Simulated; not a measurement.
# InRu3: a trial structure relaxed, part 2 of 3

Where does InRu3 go from the start given, BiF3 (D0_3) type (Fm-3m, No. 225)?

DFT r2SCAN, scalar-relativistic, plane waves, PAW. The steps go on from the part before.

## (4) Coarse relaxation

Contents of input.yaml:

```yaml
crystal:
  lattice:
    - [0.0, 3.1188437291, 3.1188437291]
    - [3.1188437291, 0.0, 3.1188437291]
    - [3.1188437291, 3.1188437291, 0.0]
  atoms:
    - { symbol: In, position: [0.0, 0.0, 0.0] }
    - { symbol: Ru, position: [0.5, 0.5, 0.5] }
    - { symbol: Ru, position: [0.25, 0.25, 0.25] }
    - { symbol: Ru, position: [0.75, 0.75, 0.75] }
basis:
  ecutwfc: 500
kpoints:
  mp_grid: { grid: [6, 6, 6] }
hamiltonian:
  xc: r2scan
scf:
  occupations: { method: gaussian, width: 0.1 }
  lower_state_search: "off"
output:
  forces: true
  stress: true
  eigenvalues: true
relax:
  adjacent_minimum: "off"
  f_tol: 0.04
  max_steps: 70
  cell: { stress_tol: 0.4 }
```

Run with:

```sh
> dft run input.yaml --threads 1 --pin off --max-ram 2560MiB --backend cpu --events-out ev --progress --plain --runs-dir out
```

The program printed:

```text
Warning: RAYON_NUM_THREADS=1 ignored (pool sized by the plan → 1); use --threads N
Engine: dft, aarch64-unknown-linux-gnu
Pseudopotentials: kind: paw
Pseudopotential: In, paw, valence charge 13, recommended cutoff 500 eV (meta_gga), In.paw
Pseudopotential: Ru, paw, valence charge 16, recommended cutoff 500 eV (meta_gga), Ru.paw
Functional definition: r2SCAN
  parameter k0 = 0.174
  parameter k1 = 0.065
  parameter a1 = 4.9479
  exchange = r2scan_x(k0 = k0, k1 = k1, a1 = a1)
  correlation = r2scan_c
Crystal: 4 atoms, lattice volume = 60.675 Å³
Basis set: ecut = 500 eV, 1471 PW (Γ), exchange–correlation on 144×144×144 points (64 copies of the dense FFT grid, shifted against one another)
Bands: 37, of which v1, the nominal top of the filled ones, is band 31 counted from 1 (30 counted from 0)
Symmetry: 48 space group operations
Space group: Fm-3m (ITA 225), of the structure as read, at distance tolerance 3.9e-5 Å
k-points: 16 of 216
Non-local potential: In, projectors of the file, l = 0: 2, l = 1: 2, l = 2: 2, l = 3: 2
Non-local potential: Ru, projectors of the file, l = 0: 3, l = 1: 2, l = 2: 2, l = 3: 1
PAW form: soft (Blöchl's): semilocal exchange-correlation on the pseudo side does not see the compensation charge
PAW frozen core: In, regenerated for the run's functional (the file was generated under x = pbe(κ = 0.804, μ = 0.2195149727645171), c = pbe(β = 0.06672455060314922))
PAW frozen core: Ru, regenerated for the run's functional (the file was generated under x = pbe(κ = 0.804, μ = 0.2195149727645171), c = pbe(β = 0.06672455060314922))
PAW one-centre angular grid: In, 590 points (default); XC on 289 of its mesh's 2783 points in the sphere
PAW one-centre angular grid: Ru, 590 points (default); XC on 160 Gauss nodes
Initial density: superposition of atomic densities (neutral atoms: chi_scale 0, normalization atom), corrected by the library's trained network
Initial wavefunctions: pseudopotential atomic-orbital guess
Functional: x = r2scan, c = r2scan; τ floored in thin density (d = 2e-4 eV/Å³)
SCF iter   1: F=-23282.419231 eV  HF=-23282.419447 eV  |F-HF|=2.16e-4  |Δ(HF+E_count)|=         —  Δρ=1.35e-2  dr2=4.87e-2  dr2_τ=4.63e-2  ethr=1.77e-3  ⟨swp⟩=5.6  Hψ=2110  notcnv=0
preconditioner: auto → Kerker (q_TF=auto, 2.731 Å⁻¹)  [metal: Δε(μ)=0.019 eV  Ē_g=8.949 eV  σ=0.100 eV  W_gap=0.11  n_scr=14 (ndim 8)  ℏωp=29.0 eV  f_vac=0.000  D(μ)=5.94/eV (n_scr^D=64)]
SCF iter   2: F=-23282.440720 eV  HF=-23282.443554 eV  |F-HF|=2.83e-3  |Δ(HF+E_count)|=   2.41e-2  Δρ=7.00e-3  dr2=1.08e-2  dr2_τ=1.38e-3  ethr=7.98e-5  ⟨swp⟩=2.2  Hψ=1155  notcnv=0  defer=10
SCF iter   3: F=-23282.441077 eV  HF=-23282.444523 eV  |F-HF|=3.45e-3  |Δ(HF+E_count)|=   9.69e-4  Δρ=3.72e-3  dr2=5.85e-3  dr2_τ=7.36e-4  ethr=1.77e-5  ⟨swp⟩=2.8  Hψ=1077  notcnv=0  defer=12
SCF iter   4: F=-23282.444619 eV  HF=-23282.444686 eV  |F-HF|=6.68e-5  |Δ(HF+E_count)|=   1.64e-4  Δρ=1.30e-3  dr2=5.01e-4  dr2_τ=6.62e-5  ethr=9.58e-6  ⟨swp⟩=1.3  Hψ=686  notcnv=0  defer=12
SCF iter   5: F=-23282.444834 eV  HF=-23282.444840 eV  |F-HF|=5.59e-6  |Δ(HF+E_count)|=   1.54e-4  Δρ=2.66e-4  dr2=3.14e-5  dr2_τ=1.14e-6  ethr=8.21e-7  ⟨swp⟩=2.6  Hψ=893  notcnv=0  defer=12
SCF iter   6: F=-23282.444846 eV  HF=-23282.444846 eV  |F-HF|=8.32e-7  |Δ(HF+E_count)|=   6.45e-6  Δρ=5.46e-5  dr2=2.34e-6  dr2_τ=8.38e-8  ethr=5.15e-8  ⟨swp⟩=2.0  Hψ=828  notcnv=0  defer=12
SCF iter   7: F=-23282.444846 eV  HF=-23282.444846 eV  |F-HF|=1.75e-8  |Δ(HF+E_count)|=   1.36e-7  Δρ=1.68e-5  dr2=1.14e-7  dr2_τ=1.87e-8  ethr=3.84e-9  ⟨swp⟩=2.1  Hψ=1010  notcnv=0  defer=12
SCF iter   8: F=-23282.444846 eV  HF=-23282.444846 eV  |F-HF|=1.33e-8  |Δ(HF+E_count)|=   4.21e-8  Δρ=4.68e-6  dr2=1.77e-8  dr2_τ=1.20e-9  ethr=1.64e-10  ⟨swp⟩=7.4  Hψ=2127  notcnv=0
SCF 1 converged in 8 iterations: F = -23282.444846 eV  dr2 = 1.77e-8
relax step   1: F+E_penalty+E_count = -23282.44484628 eV  Δ(F+E_penalty+E_count) = +0.000e0 eV  max|allowed force component| = 2.313e-18 eV/Å  Δτ_max = 0.0000 Å  P = -0.675 GPa  Ω = 60.675 Å³  (8 SCF iters, dr2 threshold 1.00e-7 eV, accepted)
Crystal: 4 atoms, lattice volume = 60.241 Å³
Initial density: handed on by an earlier stage of this run
Initial wavefunctions: those handed on with the density
iter 1 solved again at ethr=1.44e-6 eV; its pass at ethr=3.10e-3 eV (dr2=8.80e-4 eV) is discarded
SCF iter   1: F=-23282.444066 eV  HF=-23282.439393 eV  |F-HF|=4.67e-3  |Δ(HF+E_count)|=         —  Δρ=8.85e-4  dr2=6.02e-4  dr2_τ=3.76e-3  ethr=1.44e-6  ⟨swp⟩=2.0  Hψ=2661  notcnv=0
preconditioner: auto → Kerker (q_TF=auto, 2.734 Å⁻¹)  [metal: Δε(μ)=0.015 eV  Ē_g=8.944 eV  σ=0.100 eV  W_gap=0.09  n_scr=14 (ndim 8)  ℏωp=29.1 eV  f_vac=0.000  D(μ)=5.82/eV (n_scr^D=64)]
SCF iter   2: F=-23282.444623 eV  HF=-23282.444607 eV  |F-HF|=1.64e-5  |Δ(HF+E_count)|=   5.21e-3  Δρ=2.81e-4  dr2=2.14e-5  dr2_τ=2.47e-5  ethr=9.87e-7  ⟨swp⟩=2.0  Hψ=1141  notcnv=0
SCF iter   3: F=-23282.444623 eV  HF=-23282.444616 eV  |F-HF|=6.99e-6  |Δ(HF+E_count)|=   9.53e-6  Δρ=1.66e-4  dr2=6.58e-6  dr2_τ=1.43e-6  ethr=3.51e-8  ⟨swp⟩=2.5  Hψ=1066  notcnv=0
SCF iter   4: F=-23282.444614 eV  HF=-23282.444626 eV  |F-HF|=1.22e-5  |Δ(HF+E_count)|=   9.55e-6  Δρ=1.23e-4  dr2=1.46e-5  dr2_τ=1.73e-6  ethr=1.08e-8  ⟨swp⟩=2.0  Hψ=984  notcnv=0
SCF iter   5: F=-23282.444625 eV  HF=-23282.444625 eV  |F-HF|=1.85e-7  |Δ(HF+E_count)|=   9.09e-7  Δρ=3.32e-5  dr2=6.58e-7  dr2_τ=3.66e-8  ethr=1.08e-8  ⟨swp⟩=2.0  Hψ=681  notcnv=0
SCF iter   6: F=-23282.444625 eV  HF=-23282.444625 eV  |F-HF|=4.44e-9  |Δ(HF+E_count)|=   6.30e-8  Δρ=3.69e-6  dr2=3.97e-9  dr2_τ=1.33e-9  ethr=6.56e-10  ⟨swp⟩=4.8  Hψ=2024  notcnv=0
SCF 2 converged in 6 iterations: F = -23282.444625 eV  dr2 = 3.97e-9
relax step   2: F+E_penalty+E_count = -23282.44462493 eV  Δ(F+E_penalty+E_count) = +2.213e-4 eV  max|allowed force component| = 1.388e-17 eV/Å  Δτ_max = 0.0000 Å  P = +1.033 GPa  Ω = 60.241 Å³  energy of the carried Pulay correction = +2.483e-4 eV  (6 SCF iters, dr2 threshold 4.00e-7 eV, rejected (line search))
Crystal: 4 atoms, lattice volume = 60.503 Å³
iter 1 solved again at ethr=5.08e-7 eV; its pass at ethr=3.10e-3 eV (dr2=3.10e-4 eV) is discarded
SCF iter   1: F=-23282.445095 eV  HF=-23282.443371 eV  |F-HF|=1.72e-3  |Δ(HF+E_count)|=         —  Δρ=5.51e-4  dr2=2.34e-4  dr2_τ=1.38e-3  ethr=5.08e-7  ⟨swp⟩=2.0  Hψ=2636  notcnv=0
preconditioner: auto → Kerker (q_TF=auto, 2.732 Å⁻¹)  [metal: Δε(μ)=0.013 eV  Ē_g=8.904 eV  σ=0.100 eV  W_gap=0.07  n_scr=14 (ndim 8)  ℏωp=29.0 eV  f_vac=0.000  D(μ)=5.90/eV (n_scr^D=64)]
SCF iter   2: F=-23282.445311 eV  HF=-23282.445306 eV  |F-HF|=5.08e-6  |Δ(HF+E_count)|=   1.93e-3  Δρ=1.77e-4  dr2=8.94e-6  dr2_τ=1.00e-5  ethr=3.84e-7  ⟨swp⟩=2.0  Hψ=1140  notcnv=0
SCF iter   3: F=-23282.445308 eV  HF=-23282.445305 eV  |F-HF|=2.50e-6  |Δ(HF+E_count)|=   6.77e-7  Δρ=1.03e-4  dr2=2.52e-6  dr2_τ=5.69e-7  ethr=1.47e-8  ⟨swp⟩=2.5  Hψ=1133  notcnv=0
SCF iter   4: F=-23282.445308 eV  HF=-23282.445312 eV  |F-HF|=4.60e-6  |Δ(HF+E_count)|=   6.86e-6  Δρ=7.48e-5  dr2=5.49e-6  dr2_τ=6.43e-7  ethr=4.13e-9  ⟨swp⟩=2.1  Hψ=984  notcnv=0
SCF iter   5: F=-23282.445312 eV  HF=-23282.445312 eV  |F-HF|=1.03e-7  |Δ(HF+E_count)|=   3.53e-7  Δρ=2.21e-5  dr2=3.00e-7  dr2_τ=1.65e-8  ethr=4.13e-9  ⟨swp⟩=1.9  Hψ=651  notcnv=0
SCF iter   6: F=-23282.445312 eV  HF=-23282.445312 eV  |F-HF|=1.77e-9  |Δ(HF+E_count)|=   1.53e-8  Δρ=2.39e-6  dr2=1.58e-9  dr2_τ=5.14e-10  ethr=4.20e-12  ⟨swp⟩=4.0  Hψ=2907  notcnv=0
SCF 3 converged in 6 iterations: F = -23282.445312 eV  dr2 = 1.58e-9
relax step   3: F+E_penalty+E_count = -23282.44531184 eV  Δ(F+E_penalty+E_count) = -4.656e-4 eV  max|allowed force component| = 6.288e-18 eV/Å  Δτ_max = 0.0000 Å  P = -0.006 GPa  Ω = 60.503 Å³  energy of the carried Pulay correction = +9.833e-5 eV  (6 SCF iters, accepted)
Initial wavefunctions: pseudopotential atomic-orbital guess (no wavefunctions were taken with the density)
iter 1 solved again at ethr=5.47e-8 eV; its pass at ethr=3.10e-3 eV (dr2=3.34e-5 eV) is discarded
SCF iter   1: F=-23282.445235 eV  HF=-23282.445235 eV  |F-HF|=5.54e-9  |Δ(HF+E_count)|=         —  Δρ=7.39e-6  dr2=6.35e-9  dr2_τ=4.60e-8  ethr=5.47e-8  ⟨swp⟩=3.3  Hψ=3867  notcnv=0
eigensolver tolerance schedule: the retry pair's looser diagonalisation over-reported the residual by 5253.47 of it (diagonalisation noise at 0.10 of the residual, at the tolerance the schedule requests for it); recorded, not acted on — ethr = c·dr2/N_el stays at c = 1.0e-1
preconditioner: auto → Kerker (q_TF=auto, 2.732 Å⁻¹)  [metal: Δε(μ)=0.013 eV  Ē_g=8.908 eV  σ=0.100 eV  W_gap=0.07  n_scr=14 (ndim 8)  ℏωp=29.0 eV  f_vac=0.000  D(μ)=5.88/eV (n_scr^D=64)]
SCF iter   2: F=-23282.445231 eV  HF=-23282.445231 eV  |F-HF|=1.60e-9  |Δ(HF+E_count)|=   4.10e-6  Δρ=3.85e-6  dr2=1.90e-9  dr2_τ=7.98e-10  ethr=4.20e-12  ⟨swp⟩=4.9  Hψ=3189  notcnv=0
SCF iter   3: F=-23282.445231 eV  HF=-23282.445231 eV  |F-HF|=3.52e-9  |Δ(HF+E_count)|=   2.41e-9  Δρ=2.03e-6  dr2=4.12e-9  dr2_τ=4.79e-10  ethr=3.12e-12  ⟨swp⟩=2.0  Hψ=1066  notcnv=0
SCF iter   4: F=-23282.445231 eV  HF=-23282.445231 eV  |F-HF|=2.18e-11  |Δ(HF+E_count)|=  2.69e-10  Δρ=4.86e-7  dr2=9.22e-11  dr2_τ=1.48e-11  ethr=3.12e-12  ⟨swp⟩=2.9  Hψ=1897  notcnv=0
SCF 4 converged in 4 iterations: F = -23282.445231 eV  dr2 = 9.22e-11
relax step   4: F+E_penalty+E_count = -23282.44523063 eV  Δ(F+E_penalty+E_count) = +8.121e-5 eV  max|allowed force component| = 7.445e-18 eV/Å  Δτ_max = 0.0000 Å  P = -0.007 GPa  Ω = 60.503 Å³  stress off target by 6.95e-3 GPa  SCF on the basis re-selected at this cell (its energy is not comparable with the rows above)  (4 SCF iters)
basis re-selected at this cell: Δ(F+E_penalty+E_count) = +8.121e-5 eV, ΔP = -0.001 GPa vs the last step (what re-selecting the basis moved, of the pressure what is left beyond the Pulay correction that the steps carried, after the strain that the cell walked since its last selection, with what the two solves' SCF thresholds leave and, on support functions, any second-order correction that the steps lacked; it is no measure of the basis error at this ecutwfc). This SCF's stress stands 6.95e-3 GPa from its target on what of the cell is left free (relax.cell.stress_tol is 4.00e-1 GPa) and its largest allowed force component is 7.44e-18 eV/Å (relax.f_tol is 4.00e-2 eV/Å): within both
SCF converged after 4 iterations
Free energy (F): -23282.445231 eV
Harris-Foulkes:  -23282.445231 eV  (|F-HF|=2.18e-11)
Internal energy: -23282.415816 eV  (E = F + TS)
E sigma→0 (E₀):  -23282.430524 eV
Entropy (-TS):   -0.029414 eV (-7.354 meV/atom)
Fermi energy:    20.156341 eV
--- Per-component energies (eV) ---
  E_band       = -241.905044
  E_kinetic    = 1789.188113
  E_local      = -4902.434368  (includes V_loc(G=0)·N_el)
  E_nonlocal   = 1402.410354
  E_hartree    = 1657.044827
  E_xc         = -753.190065
  E_vxc        = -906.434577  (∫ρ·V_xc dr)
  E_paw        = -14624.139379  (= ΣΔE_a)
  E_vpaw       = -1002.370897  (= ΣTr[D̂ρ^β])
  E_aug_tail   = 0.000299  (compensation charges beyond the density's cutoff)
  E_vtau       = 63.646120  (kinetic-family band-sum trace: ∫τ·v_τ [+ j·A + Jᵃ·Aᵃ] dr)
  E_ewald      = -7851.328275
  E_core_change = 0.032679  (= ΣΔE_core)
  E_smearing   = -0.029414  (= −TS)
  E_closure    = 0.000000  (closes the sum)
  Σ components = -23282.445231   (vs F -23282.445231, Δ=0.00e0)
--- Forces (eV/Å), atoms counted from 1 ---
  atom   1  In    -0.00000000     0.00000000    -0.00000000
  atom   2  Ru     0.00000000    -0.00000000     0.00000000
  atom   3  Ru     0.00000000     0.00000000     0.00000000
  atom   4  Ru    -0.00000000    -0.00000000    -0.00000000
  max |Σ_I F_I| component: 1.45e-18 eV/Å
--- Stress (GPa, compression-positive) ---
       -0.006954       0.000000       0.000000
        0.000000      -0.006954       0.000000
        0.000000       0.000000      -0.006954
  P = ⅓ Tr σ = -0.0070 GPa (-0.070 kbar)
--- Band table (eV; the first three rows and the last of 16) ---
  k-point 0: bands = ["-54.7974", "-54.5209", "-54.5208", "-24.0979", "-24.0979", "-24.0979", "-23.8449", "-23.8449", "-23.8449", "-23.6130", "-23.6130", "-23.6130", "5.3972", "5.3972", "5.3972", "5.4276", "5.4276", "10.5274", "15.6095", "15.6095", "15.8375", "15.8375", "15.8375", "17.1552", "17.1552", "17.1552", "20.2886", "20.2886", "20.3477", "20.3477", "20.3477", "20.7855", "20.7855", "25.1713", "26.8266", "26.8266", "26.8266"]
  k-point 1: bands = ["-54.7924", "-54.5241", "-54.5227", "-24.1136", "-24.1136", "-24.1104", "-23.8284", "-23.8284", "-23.8014", "-23.6455", "-23.6138", "-23.6138", "5.3869", "5.3969", "5.3969", "5.4415", "5.4415", "10.9258", "15.4101", "15.4101", "15.5984", "16.2979", "16.2979", "17.1393", "17.1393", "17.2525", "19.4558", "19.8429", "19.8429", "20.2339", "20.2339", "20.8523", "20.8523", "25.1220", "25.9307", "26.8980", "26.8980"]
  k-point 2: bands = ["-54.7818", "-54.5315", "-54.5261", "-24.1403", "-24.1403", "-24.1107", "-23.8002", "-23.8002", "-23.7619", "-23.6875", "-23.6151", "-23.6151", "5.3679", "5.3961", "5.3961", "5.4690", "5.4690", "11.9776", "15.1593", "15.4855", "15.4855", "16.5049", "16.5049", "16.7373", "17.4782", "17.4782", "18.7484", "19.0061", "19.0061", "20.1640", "20.1640", "20.6568", "20.6568", "22.6197", "25.9951", "26.9535", "26.9535"]
  k-point 15: bands = ["-54.7689", "-54.5377", "-54.5329", "-24.2191", "-24.1667", "-24.0550", "-23.8650", "-23.7165", "-23.7096", "-23.6820", "-23.6348", "-23.6222", "5.3415", "5.3835", "5.4035", "5.4463", "5.4976", "12.9484", "14.9278", "15.3217", "16.2817", "16.7138", "16.7584", "17.0849", "17.5463", "18.0040", "18.2236", "19.1107", "19.2858", "19.7123", "20.0768", "20.3016", "20.6868", "21.3147", "21.4505", "21.6406", "28.1243"]
--- Relaxed structure (3 steps of the walk, 2 accepted, 1 SCFs on fresh bases) ---
  F+E_penalty+E_count = -23282.44523063 eV   max|allowed force component| = 7.445e-18 eV/Å   (the final SCF, on the basis selected at the relaxed cell)
  cell:  # Å, volume = 60.5027 Å³
    - [1.146458707401508e-34, 3.1158867119325846, 3.1158867119325846]
    - [3.1158867119325846, -2.0381488131582358e-34, 3.1158867119325846]
    - [3.1158867119325846, 3.1158867119325846, 1.6559959106910668e-34]
  atoms:
    - { symbol: In, position: [2.895853628236826e-37, -5.213792866456761e-38, -4.252696109146055e-37] }
    - { symbol: Ru, position: [0.49999999999999994, 0.49999999999999994, 0.49999999999999994] }
    - { symbol: Ru, position: [0.24999999999999997, 0.24999999999999997, 0.24999999999999997] }
    - { symbol: Ru, position: [0.75, 0.75, 0.75] }
```

It took 22 s on 1 thread of Arm Neoverse V2, shared host; peak memory 0.55 GiB.

The steps of the relaxation:

| step | energy from step 1 (eV/cell) | largest force component (eV/Å) | pressure (GPa) | volume (Å³) |
| --- | --- | --- | --- | --- |
| 1 | 0.0000 | 0.0000 | -0.68 | 60.68 |
| 2 | 0.0002 | 0.0000 | 1.03 | 60.24 |
| 3 | -0.0005 | 0.0000 | -0.01 | 60.50 |
| 4 | -0.0004 | 0.0000 | -0.01 | 60.50 |

Step 1 is the start. Step 4 repeats the geometry before it on a plane-wave basis chosen anew for that cell, so its energy need not be comparable with the rows above. Step 2 was tried and not accepted.

Lengths and angles in the start's conventional setting:

|  | before | after | change |
| --- | --- | --- | --- |
| a (Å) | 6.238 | 6.232 | -0.1 % |
| b (Å) | 6.238 | 6.232 | -0.1 % |
| c (Å) | 6.238 | 6.232 | -0.1 % |
| volume (Å³/atom) | 15.17 | 15.13 | -0.3 % |
| shortest distance (Å) | 2.701 | 2.698 | -0.1 % |
| space group (0.01 Å) | Fm-3m | Fm-3m | same |

Forces and stress were held to the start's 48 operations: a distortion of lower symmetry was not tested.

[end of part 2 of 3]
